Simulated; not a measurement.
# SnH6F2: a barrier at many levels of theory

Aim: the barrier and energy of one elementary step (Sn1–F7 formed, H2–H8 formed, H6–F9 formed, Sn1–H2 broken, H6–F7 broken, H8–F9 broken) from LDA up to coupled cluster, on fixed structures, to see where each rung fails.

Program: an electronic-structure code, Gaussian basis. Level of theory: single points in def2-TZVPP on PBE0-D4/def2-TZVP structures. These are calculated values, not measurements.

Levels: SPW92, PBE-D4, BLYP-D4, r2SCAN-D4, B97M-V, PBE0-D4, B3LYP-D4, r2SCAN0-D4, BHLYP-D4, CAM-B3LYP-D4, wB97X-V, wB97M-V, B2PLYP, PBE-QIDH, RPA on PBE, Hartree-Fock, MP2, CCSD, CCSD(T). The reference is CCSD(T) at the basis limit, from triple and quadruple zeta. Zero-point energies come from PBE0-D4 vibrations.

Correlated methods freeze the cores. Filled d shells of the heavier atoms are correlated. Core potentials replace the inner electrons past krypton, and spin-orbit coupling is left out. B3LYP uses VWN-RPA correlation. B2PLYP carries no dispersion term here.

33 further runs of the same task are left out: 33 set aside as unsound or not needed.

## Step 1: Start, saddle and end, as given

Charge 0, multiplicity 1. The folders r, ts and p hold the start, the saddle and the end; their coordinates stand in the first inputs.

```tsv
pair	r (Å)	ts (Å)	p (Å)
Sn1–F7	3.282	2.225	1.957
H2–H8	1.564	0.894	0.748
H6–F9	1.730	1.114	0.939
Sn1–H2	1.731	1.971	4.575
H6–F7	0.934	1.155	1.623
H8–F9	0.940	1.308	2.486
```

## Step 2: wB97M-V/def2-TZVPP

Contents of r/in.yaml:

```yaml
crystal:
  periodic: [false, false, false]
  atoms:
    - {symbol: Sn, position_ang: [-0.358125, -0.163977, -1.366314]}
    - {symbol: H, position_ang: [0.512207, -1.129101, -0.223083]}
    - {symbol: H, position_ang: [-0.364140, -1.104689, -2.788412]}
    - {symbol: H, position_ang: [-1.934741, 0.058407, -0.788183]}
    - {symbol: H, position_ang: [0.494349, 1.279989, -1.605591]}
    - {symbol: H, position_ang: [0.152906, 0.944076, 1.912410]}
    - {symbol: F, position_ang: [-0.305454, 1.584543, 1.410892]}
    - {symbol: H, position_ang: [0.850206, -0.899786, 1.287086]}
    - {symbol: F, position_ang: [0.952795, -0.569360, 2.161296]}
basis:
  gaussian: {orbitals: def2-TZVPP}
hamiltonian: {xc: {name: wB97M-V}}
```

Contents of ts/in.yaml:

```yaml
crystal:
  periodic: [false, false, false]
  atoms:
    - {symbol: Sn, position_ang: [-0.420543, 0.153280, -1.067745]}
    - {symbol: H, position_ang: [0.576833, -1.127431, 0.049350]}
    - {symbol: H, position_ang: [-0.129122, -1.150641, -2.160509]}
    - {symbol: H, position_ang: [-2.085285, 0.225774, -0.768402]}
    - {symbol: H, position_ang: [0.459853, 1.495125, -1.607072]}
    - {symbol: H, position_ang: [0.293754, 0.493423, 1.657731]}
    - {symbol: F, position_ang: [-0.270234, 1.166861, 0.907645]}
    - {symbol: H, position_ang: [0.725693, -0.887667, 0.897205]}
    - {symbol: F, position_ang: [0.849052, -0.368621, 2.091896]}
basis:
  gaussian: {orbitals: def2-TZVPP}
hamiltonian: {xc: {name: wB97M-V}}
```

Contents of p/in.yaml:

```yaml
crystal:
  periodic: [false, false, false]
  atoms:
    - {symbol: Sn, position_ang: [-0.796502, 0.818930, -1.236379]}
    - {symbol: H, position_ang: [1.516561, -2.712767, 0.526157]}
    - {symbol: H, position_ang: [-0.039646, -0.696010, -1.261963]}
    - {symbol: H, position_ang: [-2.490287, 0.782849, -1.322272]}
    - {symbol: H, position_ang: [-0.064388, 2.009828, -2.197312]}
    - {symbol: H, position_ang: [0.271374, 0.559357, 1.705235]}
    - {symbol: F, position_ang: [-0.466300, 1.466680, 0.580309]}
    - {symbol: H, position_ang: [1.364545, -2.138012, 0.980120]}
    - {symbol: F, position_ang: [0.704644, -0.090754, 2.226203]}
basis:
  gaussian: {orbitals: def2-TZVPP}
hamiltonian: {xc: {name: wB97M-V}}
```

The command line of these runs was not kept.

Further steps of the session: CCSD(T)/def2-TZVPP; MP2/def2-QZVPP; Vibrations of the start structure; Vibrations of the end structure.

What does the calculation give? Wanted: barrier, CCSD(T)/CBS; reverse barrier, CCSD(T)/CBS; step energy, CCSD(T)/CBS; barrier with zero-point energy; step energy with zero-point energy; imaginary mode at the saddle; largest T1 diagnostic.

As calculated:

```
                          quantity           value
              barrier, CCSD(T)/CBS   27.8 kcal/mol
      reverse barrier, CCSD(T)/CBS   37.0 kcal/mol
          step energy, CCSD(T)/CBS   -9.3 kcal/mol
    barrier with zero-point energy   25.7 kcal/mol
step energy with zero-point energy  -11.8 kcal/mol
      imaginary mode at the saddle       907i cm⁻¹
             largest T1 diagnostic           0.014
```

**Reading.** PBE-QIDH is the best functional here (+0.4 kcal/mol from CCSD(T)/CBS); SPW92 is the worst (-16.4 kcal/mol). Mean unsigned error by rung: LDA 16.4, GGA 8.8, meta-GGA 5.5, hybrid 3.1, range-separated hybrid 2.2, double hybrid 0.9 kcal/mol. PBE-D4 gives a barrier 9.4 kcal/mol too low, outside chemical accuracy (1 kcal/mol). Every functional without exact exchange puts the barrier too low, the usual mark of self-interaction error, which favours the spread-out density of a saddle. The barrier rises with the share of exact exchange, from BLYP-D4 through B3LYP-D4 to BHLYP-D4 (-8.2, -3.9, +1.6 kcal/mol). Hartree-Fock, with no correlation, is off by +14.3 kcal/mol. Zero-point motion lowers the barrier by 2.1 kcal/mol. The end structure keeps an imaginary mode: no true minimum.

Run times: 173 of the runs behind this (inputs of 2 to 9 atoms) took 0.05 to 95 s of wall time each (median 0.66 s), on 4 threads (processor not recorded). Among them: PBE-D4/def2-TZVPP (9 runs, 2 to 9 atoms), 0.1 to 1.2 s each; BHLYP-D4/def2-TZVPP (9 runs, 2 to 9 atoms), 0.1 to 1.4 s each; PBE0-D4/def2-TZVP relaxation (6 runs, 2 to 5 atoms), 0.1 to 3 s each; wB97X-V/def2-TZVPP (9 runs, 2 to 9 atoms), 0.15 to 4.3 s each; CCSD(T)/def2-TZVPP (9 runs, 2 to 9 atoms), 0.1 to 76 s each; PBE0-D4/def2-TZVP (2 runs, 9 atoms), 19 to 28 s each. This isn't a like-for-like benchmark. The program was a development build.
